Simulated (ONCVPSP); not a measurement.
# O: generating and testing an ONCV potential

Do these settings give a usable potential? It is generated, then checked for transferability, scattering, ghosts and hardness.

Program: ONCVPSP 4.0.1.1 (patched build). Reference atom: PBE, scalar-relativistic, spherical and spin-unpolarised. All values are calculated.

## (1) The design

The settings as typed:

| Quantity | Value |
| --- | --- |
| element | oxygen (O, Z = 8) |
| type | optimised norm-conserving Vanderbilt (ONCV) |
| frozen core | [He] |
| valence charge | 6 |
| reference configuration | 2s2 2p4 |
| partial waves | 2s: rc 0.85 bohr, ncon 5, nbas 10, qcut 6.9 1/bohr, 2 projectors, debl 2.2 Ha; 2p: rc 1.05 bohr, ncon 3, nbas 8, qcut 8.9 1/bohr, 2 projectors, debl 0.8 Ha |
| local potential | polynomial inside 0.80 bohr (lpopt 1, dvloc0 -1 Ha) |
| core correction | Teter function, fcfact 5.75, rcfact 1.35 |

The outer shells as boxes (Hund's rule for the drawing; the calculation is spin-unpolarised):

```
[He] core
2s [↑↓]
2p [↑↓][↑ ][↑ ]
```

The nodes and maxima of the atom's own shells, from an earlier all-electron run, set the scale for the radii.

All-electron outer shells of the reference configuration (PBE, scalar-relativistic, ld1.x):

```
shell  level (eV)  outermost node (bohr)  outermost maximum (bohr)
   1s     -514.70                      –                      0.13
   2s      -23.96                   0.28                      0.87
   2p       -9.03                      –                      0.82
```

## (2) Generation

File O.dat:

```
# ATOM AND REFERENCE CONFIGURATION
# atsym  z   nc   nv     iexc    psfile
  O 8.00    1    2        4      upf
#
#   n    l    f
    1    0    2.00
    2    0    2.00
    2    1    4.00
#
# PSEUDOPOTENTIAL AND OPTIMIZATION
# lmax
    1
#
#   l,   rc,      ep,       ncon, nbas, qcut
    0    0.85    0.00    5   10    6.90
    1    1.05    0.00    3    8    8.90
#
# LOCAL POTENTIAL
# lloc, lpopt,  rc(5),   dvloc0
    4    1    0.80   -1.00
#
# VANDERBILT-KLEINMAN-BYLANDER PROJECTORs
# l, nproj, debl
    0    2    2.20
    1    2    0.80
#
# MODEL CORE CHARGE
# icmod, fcfact, rcfact
    3    5.75    1.35
#
# LOG DERIVATIVE ANALYSIS
# epsh1, epsh2, depsh
   -2.00    5.00    0.02
#
# OUTPUT GRID
# rlmax, drl
    6.00    0.01
#
# TEST CONFIGURATIONS
# ncnf
    4
# nvcnf
#   n    l    f
    2
    2    0    2.00
    2    1    3.00
#
    2
    2    0    2.00
    2    1    2.00
#
    2
    2    0    2.00
    2    1    1.00
#
    2
    2    0    1.00
    2    1    4.00
#
```

On the command line:

```sh
$ oncvpsp.x < O.dat > O.out
```

What the program wrote to O.out (without the consistency checks and plot data):

```text
ONCVPSP  (Optimized Norm-Conservinng Vanderbilt PSeudopotential)
scalar-relativistic version 4.0.1.1, modified

#   n    l    f        energy (Ha)
    1    0    2.00    -1.8914769E+01
    2    0    2.00    -8.8057190E-01
    2    1    4.00    -3.3186936E-01

Reference configufation results
  iterations    20
  all-electron total energy (Ha)   -7.50018258D+01

Begin loop to  construct optimized pseudo wave functions
and semi-local pseudopoentials for all angular momenta

   Wellstate for l =  0  n =  3
     eigenvalue =   1.3194
     asymptotic potential =   1.8194
     half-point radius =  2.1960

Calculating optimized projector #   1

 for l=   0

    Fraction of norm inside rc  0.322440
    Optimizing pswf for qcut=   6.92 a_B^-1,  ecut=  23.96 Ha
    Residual kinetic energy error=  1.08D-02 Ha

    Energy error per electron        Cutoff
         Ha          eV             Ha
         0.01000     0.27211       24.50
         0.00100     0.02721      195.12
         0.00010     0.00272      385.04
         0.00001     0.00027      432.36

Calculating optimized projector #   2

 for l=   0

    Fraction of norm inside rc  0.101250
    Optimizing pswf for qcut=   6.92 a_B^-1,  ecut=  23.96 Ha
    Residual kinetic energy error=  6.36D-03 Ha

    Energy error per electron        Cutoff
         Ha          eV             Ha
         0.01000     0.27211       21.41
         0.00100     0.02721       62.40
         0.00010     0.00272      423.70
         0.00001     0.00027      522.70

   Wellstate for l =  1  n =  3
     eigenvalue =   0.4681
     asymptotic potential =   0.9681
     half-point radius =  4.3853

Calculating optimized projector #   1

 for l=   1

    Fraction of norm inside rc  0.465419
    Optimizing pswf for qcut=   8.92 a_B^-1,  ecut=  39.78 Ha
    Residual kinetic energy error=  4.15D-04 Ha

    Energy error per electron        Cutoff
         Ha          eV             Ha
         0.01000     0.27211       28.23
         0.00100     0.02721       36.52
         0.00010     0.00272      126.05
         0.00001     0.00027      275.51

Calculating optimized projector #   2

 for l=   1

    Fraction of norm inside rc  0.097233
    Optimizing pswf for qcut=   8.92 a_B^-1,  ecut=  39.78 Ha
    Residual kinetic energy error=  1.57D-04 Ha

    Energy error per electron        Cutoff
         Ha          eV             Ha
         0.01000     0.27211       23.92
         0.00100     0.02721       33.28
         0.00010     0.00272       42.19
         0.00001     0.00027      132.94

Construct Vanderbilt / Kleinmman-Bylander projectors

B matrix Hermiticity error, ll=   0
   1   2    1.4623E-04

  Orthonormal projector coefficients  5.7657E+01  7.6052E+00

B matrix Hermiticity error, ll=   1
   1   2    3.3910E-05

  Orthonormal projector coefficients -5.9690E+00 -2.1113E+00

Model core correction analysis
  based on d2Exc/dn_idn_j

d2excae - all-electron derivatives

   -5.340139D-02   -4.550065D-02
   -4.550282D-02   -4.343596D-02

d2excps - pseudofunction derivatives with no core correction

   -5.213516D-02   -4.731252D-02
   -4.731377D-02   -4.553498D-02

rms 2nd derivative error    1.772823E-03

rmatch, rhocmatch    0.3805   11.1065

Teter function model core charge with specified parameters

d2excps - pseudofunction derivatives with core correction

   -5.182018D-02   -4.715622D-02
   -4.715766D-02   -4.542367D-02

rms 2nd derivative error    1.727033E-03

Pseudoatom total energy  -15.779545

Diagnostic tests using Vanderbilt-Kleinman-Bylander pseudopotentials
  1 or more projectors used as specified by nproj input data

   l    rcore       rmatch      e in        delta e   norm test  slope test

   0   0.8532584   0.8791652  -0.8805719  -0.0000185   1.0000501   1.0006264
   0   0.8532584   0.8791652   1.3194281   0.0000180   1.0002057   1.0002057

   1   1.0519859   1.0839265  -0.3318694  -0.0001193   0.9999854   0.9995243
   1   1.0519859   1.0839265   0.4681306  -0.0001686   1.0000662   1.0000662

 Testing for bound ghosts
   n   l    E NL Schr. Eq   E Basis Diag.   E Cutoff

   1   0       -0.880590       -0.823039    612.06

   2   1       -0.331989       -0.298356    272.40

 Testing for highly-localized positive-energy ghosts
       l    <radius>/rc     E Basis Diag.   E Cutoff

Test configuration 0

   n   l     f        eae           eps        diff
   1   0  2.0000  -18.91476935
   2   0  2.0000   -0.88057190   -0.88059039   -1.85D-05
   2   1  4.0000   -0.33186936   -0.33198861   -1.19D-04

    Total energies and differences
      AE_ref= -7.50018258D+01  AE_tst= -7.50018258D+01  dif=  0.00D+00
      PS_ref= -1.57795454D+01  PS_tst= -1.57795454D+01  dif= -3.73D-14
      PSP excitation error=  3.73D-14

Test configuration 1

   n   l     f        eae           eps        diff
   1   0  2.0000  -19.60819054
   2   0  2.0000   -1.45761465   -1.45782896   -2.14D-04
   2   1  3.0000   -0.89851879   -0.89752203    9.97D-04

    Total energies and differences
      AE_ref= -7.50018258D+01  AE_tst= -7.43980121D+01  dif=  6.04D-01
      PS_ref= -1.57795454D+01  PS_tst= -1.51759555D+01  dif=  6.04D-01
      PSP excitation error=  2.24D-04

Test configuration 2

   n   l     f        eae           eps        diff
   1   0  2.0000  -20.49678569
   2   0  2.0000   -2.14418580   -2.14306627    1.12D-03
   2   1  2.0000   -1.58911092   -1.58319874    5.91D-03

    Total energies and differences
      AE_ref= -7.50018258D+01  AE_tst= -7.31637494D+01  dif=  1.84D+00
      PS_ref= -1.57795454D+01  PS_tst= -1.39446358D+01  dif=  1.83D+00
      PSP excitation error=  3.17D-03

Test configuration 3

   n   l     f        eae           eps        diff
   1   0  2.0000  -21.56493167
   2   0  2.0000   -2.92121457   -2.91468003    6.53D-03
   2   1  1.0000   -2.38713604   -2.36801282    1.91D-02

    Total energies and differences
      AE_ref= -7.50018258D+01  AE_tst= -7.11841145D+01  dif=  3.82D+00
      PS_ref= -1.57795454D+01  PS_tst= -1.19765094D+01  dif=  3.80D+00
      PSP excitation error=  1.47D-02

Test configuration 4

   n   l     f        eae           eps        diff
   1   0  2.0000  -19.61220693
   2   0  1.0000   -1.46270236   -1.46323206   -5.30D-04
   2   1  4.0000   -0.90252812   -0.90338702   -8.59D-04

    Total energies and differences
      AE_ref= -7.50018258D+01  AE_tst= -7.38383737D+01  dif=  1.16D+00
      PS_ref= -1.57795454D+01  PS_tst= -1.46158778D+01  dif=  1.16D+00
      PSP excitation error= -2.16D-04
```

Run time: 4 s. Hardware: 1 thread of Neoverse-N1, shared host.

All-electron and pseudo partial waves u(r) = r·R(r), from the program's wave files:

```
r (bohr)    2s AE   2s PS   2p AE   2p PS
   0.053  -0.3438  0.0543  0.0348  0.0145
   0.105  -0.4208  0.1118  0.1119  0.0552
   0.158  -0.3536  0.1737  0.2095  0.1206
   0.210  -0.2153  0.2350  0.3096  0.2032
   0.262  -0.0469  0.2993  0.4060  0.2984
   0.315   0.1301  0.3719  0.4959  0.4018
   0.368   0.2979  0.4500  0.5750  0.5051
   0.420   0.4461  0.5262  0.6417  0.6004
   0.473   0.5770  0.6018  0.6987  0.6861
   0.525   0.6846  0.6778  0.7444  0.7553
   0.578   0.7737  0.7578  0.7811  0.8096
   0.630   0.8418  0.8309  0.8081  0.8467
   0.683   0.8934  0.8895  0.8274  0.8697
   0.735   0.9287  0.9280  0.8393  0.8796
   0.788   0.9510  0.9509  0.8452  0.8789
   0.840   0.9614  0.9614  0.8457  0.8700
   0.893   0.9623  0.9622  0.8416  0.8556
   0.945   0.9551  0.9550  0.8339  0.8395
   0.998   0.9411  0.9411  0.8229  0.8239
   1.050   0.9222  0.9221  0.8096  0.8096
   1.102   0.8992  0.8991  0.7943  0.7943
   1.155   0.8725  0.8725  0.7771  0.7771
   1.208   0.8434  0.8434  0.7586  0.7586
   1.260   0.8132  0.8131  0.7394  0.7394
   1.313   0.7812  0.7812  0.7193  0.7193
   1.365   0.7492  0.7492  0.6990  0.6990
```

Densities times 4π (e/bohr³); a dash where the program caps the true core:

| r (bohr) | pseudo valence | true core | model core |
| --- | --- | --- | --- |
| 0.053 | 2.393 | – | 61.73 |
| 0.158 | 4.745 | – | 47.22 |
| 0.262 | 7.796 | 63.04 | 27.44 |
| 0.368 | 10.53 | 13.39 | 11.48 |
| 0.473 | 11.65 | 2.888 | 3.287 |
| 0.578 | 11.29 | 0.6395 | 0.5479 |
| 0.683 | 9.879 | 0.1447 | 0.03287 |
| 0.788 | 7.89 | 0.03315 | 0.0002472 |
| 0.893 | 5.994 | 0.007676 | 0.001057 |
| 0.998 | 4.505 | 0.001798 | 3.527e-05 |
| 1.102 | 3.41 | 0.0004328 | 5.555e-05 |
| 1.208 | 2.552 | 0.0001017 | 2.066e-05 |
| 1.313 | 1.908 | 2.448e-05 | 1.537e-06 |

## (3) Transferability, from the output's test configurations

Excitation and ionisation energies from 2s2 2p4, with the error of the potential.

| valence configuration | charge | ΔE all-electron (eV) | error AE − PS (meV) |
| --- | --- | --- | --- |
| 2s2 2p3 | +1 | 16.431 | +6.1 |
| 2s2 2p2 | +2 | 50.017 | +86 |
| 2s2 2p1 | +3 | 103.886 | +400 |
| 2s1 2p4 | +1 | 31.659 | -5.9 |

## (4) Scattering by logarithmic derivatives

Taken from the files of the generation run. The phase is arctan(r·R′/R) of the radial function R, unwrapped, with energies in Ha. A pole is an energy at which the radial function vanishes at the test radius. The pseudo phase is shifted by a multiple of π to meet the all-electron one at the reference energy. Levels narrower than the energy grid can be missing from the poles. The last column is the largest difference on the grid between −0.5 and +0.5 Ha.

| channel | radius (bohr) | reference (Ha) | poles AE | poles PS | window around the reference with phases within 0.05 rad (Ha) | largest difference near zero (rad) |
| --- | --- | --- | --- | --- | --- | --- |
| s | 0.86 | -0.88 | none | none | the whole range | 0.000 |
| p | 1.06 | -0.33 | 2.20 | 2.20 | the whole range | 0.000 |

Phases (rad) along the scan:

```csv
E (Ha),p AE,p PS,s AE,s PS
-1.98,0.337,0.337,-0.350,-0.350
-1.62,0.068,0.067,-0.505,-0.505
-1.26,-0.249,-0.249,-0.645,-0.645
-0.90,-0.561,-0.561,-0.769,-0.769
-0.54,-0.822,-0.822,-0.875,-0.875
-0.18,-1.020,-1.020,-0.966,-0.966
0.18,-1.167,-1.167,-1.043,-1.043
0.54,-1.278,-1.278,-1.109,-1.109
0.90,-1.364,-1.364,-1.167,-1.167
1.26,-1.434,-1.434,-1.216,-1.216
1.62,-1.492,-1.492,-1.259,-1.259
1.98,-1.543,-1.543,-1.297,-1.297
2.34,-1.589,-1.589,-1.331,-1.331
2.70,-1.631,-1.631,-1.361,-1.361
3.06,-1.673,-1.673,-1.388,-1.388
3.42,-1.714,-1.714,-1.413,-1.413
3.78,-1.758,-1.757,-1.436,-1.436
4.14,-1.804,-1.804,-1.456,-1.457
4.50,-1.857,-1.856,-1.476,-1.476
4.86,-1.917,-1.916,-1.494,-1.494
```

## (5) Convergence and ghost test

Read off the output, the cutoffs (Ha) at which the residual kinetic energy of the hardest occupied pseudo-wave falls to 1 and 0.1 mHa per electron: 195 Ha and 385 Ha.

The program's own ghost test: no bound ghost flagged; no localised positive-energy state flagged.

Cutoff (Ha) at which the first wave of each channel reaches a given error (Ha per electron):

| error | s | p |
| --- | --- | --- |
| 1.0e-02 | 24.5 | 28.2 |
| 3.2e-03 | 57.4 | 32.2 |
| 1.0e-03 | 195.1 | 36.5 |
| 3.2e-04 | 345.0 | 42.7 |
| 1.0e-04 | 385.0 | 126.1 |
| 3.2e-05 | 411.6 | 202.8 |
| 1.0e-05 | 432.4 | 275.5 |

## (6) Results

| quantity | value |
| --- | --- |
| cutoffs for 1 and 0.1 mHa per electron, occupied waves | 195 Ha and 385 Ha |
| bound ghosts | none found |
| GHOST(+) flags | none at low energy |
| largest test error (AE − PS) | +400 meV, for 2s2 2p1 |
| largest phase difference near zero energy, channels read | 0.000 rad |
| rms error of d²Exc/dn², without and with the model core | 1.77 and 1.73 mHa |

**Reading.** By total energies transferability is poor: the largest error is 400 meV on 103.9 eV, for 2s2 2p1. That test lies far up in energy; among those under 40 eV, nearer to bonding, the largest error is 6.1 meV. It counts as very hard, with 195 Ha needed at the looser tolerance. At the looser tolerance the 2s wave is the slowest; 2p needs 37 Ha. No bound ghost shows below the valence levels. Near zero energy the phases of the channels with partial waves agree within 0.001 rad. These are tests on the free atom; a crystal test is still owed.
